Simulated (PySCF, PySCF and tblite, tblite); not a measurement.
**C₆H₇FO: conformers and averaged spectra**

Which conformers does C₆H₇FO (`C=C1C=C[C@H](CF)O1`) populate, and what do their averaged NMR parameters look like?

Programs: PySCF 2.14.0 with density-fitted response routines of our own, and tblite 0.8.0. All values are computed, except where a source is named. Atoms count from 0 throughout.

## 1. The starting structure

15 atoms, charge 0, multiplicity 1; geometry from: MMFF94s geometry.

Bonds of the start (Å): C0–C1 1.35, C0–H8 1.08, C0–H9 1.08, C1–C2 1.43, C1–O7 1.38, C2–C3 1.34, C2–H10 1.07, C3–C4 1.48, C3–H11 1.09, C4–C5 1.53, C4–H12 1.10, C4–O7 1.46, C5–F6 1.35, C5–H13 1.10, C5–H14 1.10.

## 2. GFN2-xTB relaxation, conformer 1

What the job is given:

```
{"job": {"xc": "GFN2-xTB", "basis": "xTB", "kind": "relax"}, "charge": 0, "multiplicity": 1}
C      2.462100     0.402000     1.058200
C      1.174800     0.113700     0.791400
C      0.580300    -1.182400     0.898900
C     -0.710600    -1.047900     0.550600
C     -0.996400     0.370800     0.234200
C     -1.507300     0.571200    -1.198500
F     -2.759900     0.068600    -1.315600
O      0.272800     1.073800     0.394700
H      3.166800    -0.353900     1.380400
H      2.807600     1.422100     0.958600
H      1.069500    -2.088800     1.189400
H     -1.445800    -1.851300     0.535900
H     -1.717900     0.786800     0.955300
H     -0.857100     0.078700    -1.937700
H     -1.543300     1.644700    -1.447900
```

Command:

```bash
> OMP_NUM_THREADS=1 python ens_run.py task.json out
```

This one command runs the whole study; its stages follow in the order run.

What it wrote:

```text
step      E/eV     max force
  0    -684.85234    2.020
  1    -684.92771    1.209
  2    -684.94886    0.354
  3    -684.95745    0.246
  4    -684.96651    0.212
  5    -684.96903    0.140
  6    -684.97144    0.089
  7    -684.97245    0.069
  8    -684.97295    0.062
  9    -684.97326    0.049
 10    -684.97358    0.045
 11    -684.97387    0.045
 12    -684.97401    0.035
 13    -684.97401    0.035
 14    -684.97407    0.029
 15    -684.97423    0.026
 16    -684.97429    0.027
 17    -684.97438    0.026
 18    -684.97454    0.040
 19    -684.97475    0.040
 20    -684.97499    0.040
 21    -684.97521    0.036
 22    -684.97538    0.036
 23    -684.97550    0.037
 24    -684.97560    0.024
 25    -684.97570    0.026
 26    -684.97579    0.023
 27    -684.97587    0.024
 28    -684.97593    0.023
 29    -684.97599    0.025
 30    -684.97606    0.019
 31    -684.97613    0.023
 32    -684.97621    0.025
 33    -684.97629    0.024
 34    -684.97637    0.024
 35    -684.97644    0.019
 36    -684.97650    0.016
 37    -684.97654    0.014
 38    -684.97657    0.015
 39    -684.97659    0.014
 40    -684.97661    0.010
 41    -684.97662    0.009
 42    -684.97663    0.008
 43    -684.97664    0.009
 44    -684.97665    0.007
 45    -684.97666    0.006
 46    -684.97666    0.006
 47    -684.97667    0.008
 48    -684.97667    0.008
 49    -684.97668    0.005
 50    -684.97668    0.004
 51    -684.97668    0.005
 52    -684.97669    0.007
 53    -684.97669    0.005
 54    -684.97669    0.005
 55    -684.97670    0.004
```

The energy fell by 0.124 eV, and the atoms moved 0.05 Å (root mean square).

GFN2-xTB relaxation, conformer 2:

What the job is given:

```
{"job": {"xc": "GFN2-xTB", "basis": "xTB", "kind": "relax"}, "charge": 0, "multiplicity": 1}
C      2.510000    -0.686500    -0.355000
C      1.296700    -0.195600    -0.042800
C      0.778500    -0.056300     1.286200
C     -0.452600     0.471700     1.170400
C     -0.775200     0.684000    -0.256200
C     -2.002000    -0.096400    -0.736400
F     -2.455600     0.453800    -1.900800
O      0.404400     0.236200    -0.987400
H      3.208900    -1.022300     0.400900
H      2.799100    -0.750800    -1.389600
H      1.279400    -0.314000     2.194000
H     -1.109800     0.703000     2.004100
H     -0.905400     1.755800    -0.460500
H     -2.813300    -0.037600    -0.015100
H     -1.767400    -1.137100    -0.933800
```

What it wrote:

```text
step      E/eV     max force
  0    -684.81817    1.810
  1    -684.87997    1.116
  2    -684.90048    0.336
  3    -684.90881    0.244
  4    -684.91816    0.196
  5    -684.92096    0.143
  6    -684.92286    0.092
  7    -684.92360    0.084
  8    -684.92399    0.062
  9    -684.92424    0.045
 10    -684.92454    0.044
 11    -684.92479    0.041
 12    -684.92503    0.045
 13    -684.92524    0.035
 14    -684.92524    0.035
 15    -684.92533    0.028
 16    -684.92550    0.035
 17    -684.92555    0.026
 18    -684.92563    0.032
 19    -684.92576    0.029
 20    -684.92582    0.021
 21    -684.92591    0.027
 22    -684.92599    0.040
 23    -684.92607    0.023
 24    -684.92613    0.024
 25    -684.92621    0.021
 26    -684.92628    0.024
 27    -684.92634    0.020
 28    -684.92637    0.014
 29    -684.92639    0.012
 30    -684.92641    0.014
 31    -684.92643    0.016
 32    -684.92646    0.015
 33    -684.92649    0.017
 34    -684.92651    0.014
 35    -684.92654    0.013
 36    -684.92657    0.013
 37    -684.92659    0.013
 38    -684.92661    0.010
 39    -684.92663    0.007
 40    -684.92664    0.008
 41    -684.92665    0.009
 42    -684.92666    0.008
 43    -684.92667    0.005
 44    -684.92667    0.004
 45    -684.92668    0.005
 46    -684.92668    0.008
 47    -684.92669    0.009
 48    -684.92670    0.009
 49    -684.92670    0.008
 50    -684.92672    0.009
 51    -684.92673    0.009
 52    -684.92674    0.009
 53    -684.92675    0.008
 54    -684.92676    0.009
 55    -684.92676    0.008
 56    -684.92677    0.005
 57    -684.92677    0.004
```

Hardware: 1 thread of Arm Neoverse V2, shared host.

Gain 0.109 eV; displacement 0.04 Å root mean square.

GFN2-xTB relaxation, conformer 3:

What the job is given:

```
{"job": {"xc": "GFN2-xTB", "basis": "xTB", "kind": "relax"}, "charge": 0, "multiplicity": 1}
C      2.545400     0.500900    -0.371000
C      1.298600     0.155500    -0.017500
C      0.865800    -1.170700     0.314800
C     -0.436000    -1.095400     0.614100
C     -0.892900     0.312800     0.526700
C     -2.045700     0.541100    -0.463800
F     -1.783300    -0.053900    -1.661300
O      0.278500     1.077000     0.102700
H      3.341700    -0.225700    -0.453700
H      2.761300     1.538500    -0.590800
H      1.465700    -2.056700     0.289500
H     -1.063000    -1.939900     0.904900
H     -1.183900     0.691600     1.518500
H     -2.180400     1.607700    -0.659300
H     -2.976200     0.125100    -0.075700
```

What it wrote:

```text
step      E/eV     max force
  0    -684.80425    1.645
  1    -684.87051    0.906
  2    -684.88589    0.412
  3    -684.89451    0.255
  4    -684.90242    0.199
  5    -684.90503    0.137
  6    -684.90761    0.105
  7    -684.90889    0.095
  8    -684.90961    0.070
  9    -684.91007    0.070
 10    -684.91058    0.056
 11    -684.91097    0.052
 12    -684.91122    0.039
 13    -684.91122    0.039
 14    -684.91133    0.033
 15    -684.91157    0.037
 16    -684.91166    0.036
 17    -684.91182    0.042
 18    -684.91211    0.044
 19    -684.91237    0.046
 20    -684.91273    0.053
 21    -684.91307    0.059
 22    -684.91336    0.049
 23    -684.91360    0.050
 24    -684.91384    0.036
 25    -684.91408    0.041
 26    -684.91430    0.033
 27    -684.91448    0.033
 28    -684.91461    0.027
 29    -684.91472    0.026
 30    -684.91481    0.024
 31    -684.91489    0.026
 32    -684.91497    0.024
 33    -684.91505    0.029
 34    -684.91514    0.032
 35    -684.91523    0.020
 36    -684.91530    0.019
 37    -684.91535    0.016
 38    -684.91540    0.021
 39    -684.91543    0.017
 40    -684.91545    0.014
 41    -684.91548    0.011
 42    -684.91550    0.011
 43    -684.91551    0.010
 44    -684.91552    0.008
 45    -684.91554    0.009
 46    -684.91555    0.009
 47    -684.91556    0.012
 48    -684.91557    0.011
 49    -684.91558    0.006
 50    -684.91559    0.006
 51    -684.91559    0.007
 52    -684.91560    0.009
 53    -684.91561    0.009
 54    -684.91562    0.007
 55    -684.91562    0.005
 56    -684.91563    0.004
```

Gain 0.111 eV; displacement 0.06 Å root mean square.

## 3. Shieldings, conformer 1: PBE0/pcSseg-1

What the job is given:

```
{"job": {"xc": "PBE0", "basis": "pcSseg-1", "kind": "nmr", "pop": true}, "charge": 0, "multiplicity": 1}
C      2.459548     0.431023     1.032794
C      1.188593     0.107046     0.809376
C      0.558398    -1.203633     0.886314
C     -0.730634    -1.072427     0.585324
C     -1.005458     0.366994     0.262991
C     -1.467564     0.572638    -1.189877
F     -2.737657     0.088396    -1.350145
O      0.230811     1.029866     0.457575
H      3.170441    -0.321150     1.314984
H      2.802054     1.444205     0.941743
H      1.091296    -2.095650     1.151617
H     -1.498346    -1.819556     0.535208
H     -1.763160     0.806679     0.928771
H     -0.817822     0.034304    -1.887207
H     -1.484914     1.639255    -1.431626
```

What it wrote:

```text
coarse grid: 13032 points
cycle   1  E = -407.2219638404  dE =  1.311e+00  |g| = 6.671e-01  |ddm| = 3.555e+00
cycle   2  E = -407.1603500922  dE =  6.161e-02  |g| = 9.038e-01  |ddm| = 1.137e+00
cycle   3  E = -407.3029675546  dE = -1.426e-01  |g| = 9.765e-02  |ddm| = 7.025e-01
cycle   4  E = -407.3048354746  dE = -1.868e-03  |g| = 4.405e-02  |ddm| = 1.162e-01
cycle   5  E = -407.3052716982  dE = -4.362e-04  |g| = 1.603e-02  |ddm| = 4.726e-02
cycle   6  E = -407.3053310410  dE = -5.934e-05  |g| = 4.272e-03  |ddm| = 1.608e-02
cycle   7  E = -407.3053351917  dE = -4.151e-06  |g| = 1.214e-03  |ddm| = 4.362e-03
final grid: 127664 points
cycle   8  E = -407.3714948589  dE = -2.984e-05  |g| = 1.315e-02  |ddm| = 3.381e-02
cycle   9  E = -407.3714529428  dE =  4.192e-05  |g| = 2.039e-02  |ddm| = 2.188e-02
cycle  10  E = -407.3715268793  dE = -7.394e-05  |g| = 1.645e-03  |ddm| = 1.381e-02
cycle  11  E = -407.3715274947  dE = -6.154e-07  |g| = 3.728e-04  |ddm| = 1.753e-03
cycle  12  E = -407.3715275181  dE = -2.343e-08  |g| = 1.752e-04  |ddm| = 4.294e-04
cycle  13  E = -407.3715275253  dE = -7.243e-09  |g| = 3.379e-05  |ddm| = 1.587e-04
cycle  14  E = -407.3715275256  dE = -2.325e-10  |g| = 1.599e-05  |ddm| = 4.112e-05
converged SCF energy = -407.3715275256

GIAO shielding tensors (ppm)
atom      isotropic    diamagn.    paramagn.     s11        s22        s33       span
  0 C       99.929     252.346    -152.418     14.491    118.978    166.316    151.825
  1 C       13.132     254.556    -241.424    -81.527     48.605     72.318    153.845
  2 C       52.363     253.424    -201.061    -50.786     65.467    142.410    193.196
  3 C       41.841     256.305    -214.464    -67.621     46.891    146.251    213.872
  4 C       97.063     244.996    -147.933     66.018     87.879    137.293     71.275
  5 C       98.583     245.016    -146.433     67.776     79.120    148.853     81.077
  6 F      431.563     470.129     -38.566    396.545    427.944    470.200     73.656
  7 O      190.776     399.558    -208.782    104.899    216.351    251.078    146.179
  8 H       27.424      29.699      -2.275     25.424     25.648     31.201      5.777
  9 H       27.160      29.765      -2.605     24.890     25.063     31.526      6.636
 10 H       25.342      32.264      -6.922     24.073     24.315     27.639      3.566
 11 H       24.971      31.492      -6.521     23.214     24.546     27.154      3.940
 12 H       26.282      29.145      -2.863     23.250     25.682     29.914      6.663
 13 H       27.412      29.592      -2.180     23.909     28.439     29.887      5.978
 14 H       26.732      29.038      -2.306     22.515     28.150     29.532      7.017
```

Run time: 22 s. Hardware: 1 thread of Arm Neoverse V2, shared host; peak memory 0.85 GiB.

Key values: HOMO -6.36 eV, LUMO -0.88 eV; dipole 1.12 D.

Orbitals, density, ELF and potential are computed afterwards from the orbital file.

Frontier orbitals at PBE0/pcSseg-1, with the share of their density that lies nearest to each atom:

```tsv
orbital	energy (eV)	lies on
HOMO	-6.36	C0 35 %; C1 14 %; O7 14 %
LUMO	-0.88	C3 27 %; C2 20 %; C0 14 %
```

ELF in a plane through or near 9 of the atoms.

Ten even steps from ' ' (0.00) to '@' (1.00):
```
                                                        
                                                        
                                                        
                                                        
          ..##@@%%==              ##@@@@++              
          ++@@@@@@##    ..--::  ..@@@@@@@@--            
          ==@@@@@@##    ==%%**  ..@@@@@@##              
          ..**%%%%++--..++%%##  ..##@@@@::              
        ::++**::%%**##==**##++::**++--==--++++::        
      ::@@@@@@%%--%%::::==::--==%%%%==##**##%%==        
      ::@@@@@@%%======****  --****++::**##++##--        
        ++%%%%::  ..****--**++##++    ==####==..        
          ..      --**::++%%::::**::    ----..          
                ==@@@@%%==##==%%@@%%::                  
                %%@@@@@@==..**@@@@@@%%                  
                **@@@@%%..  ==@@@@@@##                  
                  ..::        --**==                    
                                                        
                                                        
                                                        
```
The map spans 11.9 Å across and 9.4 Å up, centred on the molecule. Atoms in the plane (x, y in Å): C0 (-2.5, 0.7), C1 (-1.3, 0.2), C2 (-0.9, -1.2), C3 (0.4, -1.3), F6 (3.1, 0.0), H8 (-3.4, 0.1), H9 (-2.7, 1.7), H11 (1.1, -2.1), H14 (2.2, 1.7).

log10 of the density (e/Å³) in the same plane.

Ten even steps from ' ' (-4.0) to '@' (1.5):
```
                                                        
                                                        
                                                        
          ..::::::::..          ..::::::....            
        ..--======----::::--::::--======--::..          
      ..::==++++++++==--======--==++**++==--::..        
      ::--==**####**++++++**++++++**####++==--..        
    ..::--++**####********##**++**######**++==--..      
    ..--==++**##@@##########******##%%##****++==::      
    ..--==**########%%%%##******########%%%%##++--..    
    ..--==**********######****##******##%%%%##++--..    
    ..::--==++++==++**##########**++++++****++==::      
      ..::------==++##%%@@##%%##**++====++++==--..      
        ....::--==**##############**==------::..        
            ..--==++******++****##++==--..              
            ..::--==++++====++++++++==::..              
              ..::--------::--------::..                
                ............::::::....                  
                                                        
                                                        
```
The map spans 11.9 Å across and 9.4 Å up, centred on the molecule. Atoms in the plane (x, y in Å): C0 (-2.5, 0.7), C1 (-1.3, 0.2), C2 (-0.9, -1.2), C3 (0.4, -1.3), F6 (3.1, 0.0), H8 (-3.4, 0.1), H9 (-2.7, 1.7), H11 (1.1, -2.1), H14 (2.2, 1.7).

On the surface of density 0.002 e/bohr³ the electrostatic potential runs from -1.09 V near O7 to 1.14 V near H10.

## 4. Shieldings, conformer 2: PBE0/pcSseg-1

What the job is given:

```
{"job": {"xc": "PBE0", "basis": "pcSseg-1", "kind": "nmr", "pop": false}, "charge": 0, "multiplicity": 1}
C      2.507621    -0.698151    -0.374480
C      1.321546    -0.202252    -0.029649
C      0.754202    -0.056807     1.303686
C     -0.457871     0.479324     1.189973
C     -0.755264     0.702156    -0.264703
C     -1.983832    -0.093817    -0.730950
F     -2.497364     0.433345    -1.884716
O      0.415287     0.277109    -0.941002
H      3.188278    -1.052262     0.375342
H      2.812376    -0.750048    -1.402346
H      1.272927    -0.344634     2.197054
H     -1.158838     0.731178     1.961903
H     -0.934189     1.762217    -0.500052
H     -2.780365    -0.047668     0.018762
H     -1.708929    -1.131703    -0.940733
```

What it wrote:

```text
coarse grid: 13032 points
cycle   1  E = -407.2134674040  dE =  1.325e+00  |g| = 6.912e-01  |ddm| = 3.544e+00
cycle   2  E = -407.1313265759  dE =  8.214e-02  |g| = 9.823e-01  |ddm| = 1.336e+00
cycle   3  E = -407.3012989027  dE = -1.700e-01  |g| = 1.070e-01  |ddm| = 8.624e-01
cycle   4  E = -407.3035545527  dE = -2.256e-03  |g| = 4.696e-02  |ddm| = 1.225e-01
cycle   5  E = -407.3040447261  dE = -4.902e-04  |g| = 1.752e-02  |ddm| = 4.978e-02
cycle   6  E = -407.3041163577  dE = -7.163e-05  |g| = 4.511e-03  |ddm| = 1.761e-02
cycle   7  E = -407.3041208283  dE = -4.471e-06  |g| = 1.369e-03  |ddm| = 4.739e-03
final grid: 127664 points
cycle   8  E = -407.3696515212  dE = -2.777e-05  |g| = 1.260e-02  |ddm| = 3.236e-02
cycle   9  E = -407.3696112119  dE =  4.031e-05  |g| = 1.971e-02  |ddm| = 2.136e-02
cycle  10  E = -407.3696808544  dE = -6.964e-05  |g| = 1.710e-03  |ddm| = 1.371e-02
cycle  11  E = -407.3696815353  dE = -6.809e-07  |g| = 3.547e-04  |ddm| = 1.840e-03
cycle  12  E = -407.3696815570  dE = -2.172e-08  |g| = 1.819e-04  |ddm| = 4.601e-04
cycle  13  E = -407.3696815652  dE = -8.162e-09  |g| = 3.013e-05  |ddm| = 1.647e-04
cycle  14  E = -407.3696815653  dE = -1.742e-10  |g| = 1.619e-05  |ddm| = 3.865e-05
converged SCF energy = -407.3696815653

GIAO shielding tensors (ppm)
atom      isotropic    diamagn.    paramagn.     s11        s22        s33       span
  0 C       98.851     252.555    -153.704     13.141    117.378    166.034    152.894
  1 C       13.345     254.572    -241.227    -80.212     47.984     72.263    152.475
  2 C       49.933     253.772    -203.839    -54.600     61.653    142.747    197.347
  3 C       48.043     257.577    -209.535    -56.062     60.250    139.940    196.002
  4 C       92.478     243.492    -151.015     69.106     90.888    117.439     48.334
  5 C       96.860     243.980    -147.120     67.442     82.167    140.972     73.530
  6 F      411.573     469.210     -57.636    370.337    404.540    459.844     89.506
  7 O      177.620     399.045    -221.425     99.745    205.501    227.615    127.871
  8 H       27.387      29.809      -2.423     25.438     25.597     31.124      5.686
  9 H       27.059      29.772      -2.714     24.809     25.009     31.359      6.550
 10 H       25.394      32.346      -6.953     23.984     24.457     27.740      3.756
 11 H       25.635      31.915      -6.280     24.233     25.519     27.152      2.919
 12 H       26.041      29.068      -3.027     23.784     24.428     29.910      6.126
 13 H       27.140      28.801      -1.661     22.356     28.698     30.365      8.009
 14 H       27.062      29.062      -2.000     23.529     28.208     29.449      5.919
```

It took 16 s on 1 thread of Arm Neoverse V2, shared host; peak memory 0.72 GiB.

This run: HOMO -6.35 eV, LUMO -0.95 eV; dipole 3.13 D.

## 5. Shieldings, conformer 3: PBE0/pcSseg-1

What the job is given:

```
{"job": {"xc": "PBE0", "basis": "pcSseg-1", "kind": "nmr", "pop": false}, "charge": 0, "multiplicity": 1}
C      2.527912     0.533957    -0.391871
C      1.314159     0.153863    -0.001384
C      0.836752    -1.189131     0.296528
C     -0.443861    -1.115237     0.647364
C     -0.884400     0.317747     0.562730
C     -2.005374     0.535895    -0.466710
F     -1.737258    -0.127958    -1.633968
O      0.280615     1.036304     0.198370
H      3.307416    -0.191057    -0.524123
H      2.755736     1.565119    -0.584526
H      1.457535    -2.060772     0.228335
H     -1.118561    -1.902582     0.921336
H     -1.251405     0.706541     1.525548
H     -2.088217     1.598483    -0.711636
H     -2.955465     0.146817    -0.087905
```

What it wrote:

```text
coarse grid: 13032 points
cycle   1  E = -407.2140454917  dE =  1.322e+00  |g| = 6.892e-01  |ddm| = 3.554e+00
cycle   2  E = -407.1336132240  dE =  8.043e-02  |g| = 9.767e-01  |ddm| = 1.334e+00
cycle   3  E = -407.3022210273  dE = -1.686e-01  |g| = 1.026e-01  |ddm| = 8.390e-01
cycle   4  E = -407.3042073007  dE = -1.986e-03  |g| = 4.817e-02  |ddm| = 1.210e-01
cycle   5  E = -407.3047276672  dE = -5.204e-04  |g| = 1.695e-02  |ddm| = 5.076e-02
cycle   6  E = -407.3047939655  dE = -6.630e-05  |g| = 4.519e-03  |ddm| = 1.684e-02
cycle   7  E = -407.3047985671  dE = -4.602e-06  |g| = 1.319e-03  |ddm| = 4.770e-03
final grid: 127664 points
cycle   8  E = -407.3704187552  dE = -3.169e-05  |g| = 1.273e-02  |ddm| = 3.520e-02
cycle   9  E = -407.3703787819  dE =  3.997e-05  |g| = 1.979e-02  |ddm| = 2.103e-02
cycle  10  E = -407.3704488009  dE = -7.002e-05  |g| = 1.697e-03  |ddm| = 1.344e-02
cycle  11  E = -407.3704494689  dE = -6.680e-07  |g| = 3.478e-04  |ddm| = 1.840e-03
cycle  12  E = -407.3704494883  dE = -1.938e-08  |g| = 1.797e-04  |ddm| = 4.168e-04
cycle  13  E = -407.3704494962  dE = -7.898e-09  |g| = 3.247e-05  |ddm| = 1.672e-04
cycle  14  E = -407.3704494964  dE = -2.154e-10  |g| = 1.658e-05  |ddm| = 4.143e-05
converged SCF energy = -407.3704494964

GIAO shielding tensors (ppm)
atom      isotropic    diamagn.    paramagn.     s11        s22        s33       span
  0 C       99.544     252.505    -152.961     14.147    118.419    166.065    151.918
  1 C       12.700     254.556    -241.857    -82.800     47.845     73.055    155.855
  2 C       50.078     253.215    -203.137    -54.219     62.528    141.923    196.142
  3 C       46.781     256.063    -209.282    -59.048     57.479    141.911    200.960
  4 C       94.158     245.721    -151.563     68.571     89.978    123.926     55.356
  5 C       99.759     239.904    -140.146     71.950     84.395    142.930     70.980
  6 F      426.467     475.116     -48.649    394.117    422.068    463.216     69.100
  7 O      180.645     399.638    -218.993    100.250    199.838    241.847    141.597
  8 H       27.408      29.866      -2.457     25.449     25.594     31.182      5.734
  9 H       27.093      29.830      -2.737     24.878     24.980     31.422      6.543
 10 H       25.308      32.199      -6.891     23.858     24.403     27.663      3.805
 11 H       25.405      31.524      -6.119     23.877     25.786     26.551      2.674
 12 H       26.503      29.512      -3.010     22.989     25.687     30.831      7.842
 13 H       26.656      27.939      -1.283     23.046     26.236     30.687      7.640
 14 H       27.145      27.944      -0.799     23.586     26.625     31.222      7.636
```

It took 16 s on 1 thread of Arm Neoverse V2, shared host; peak memory 0.78 GiB.

In short: HOMO -6.24 eV, LUMO -0.77 eV; dipole 2.40 D.

(Continued in part 2 of 2.)
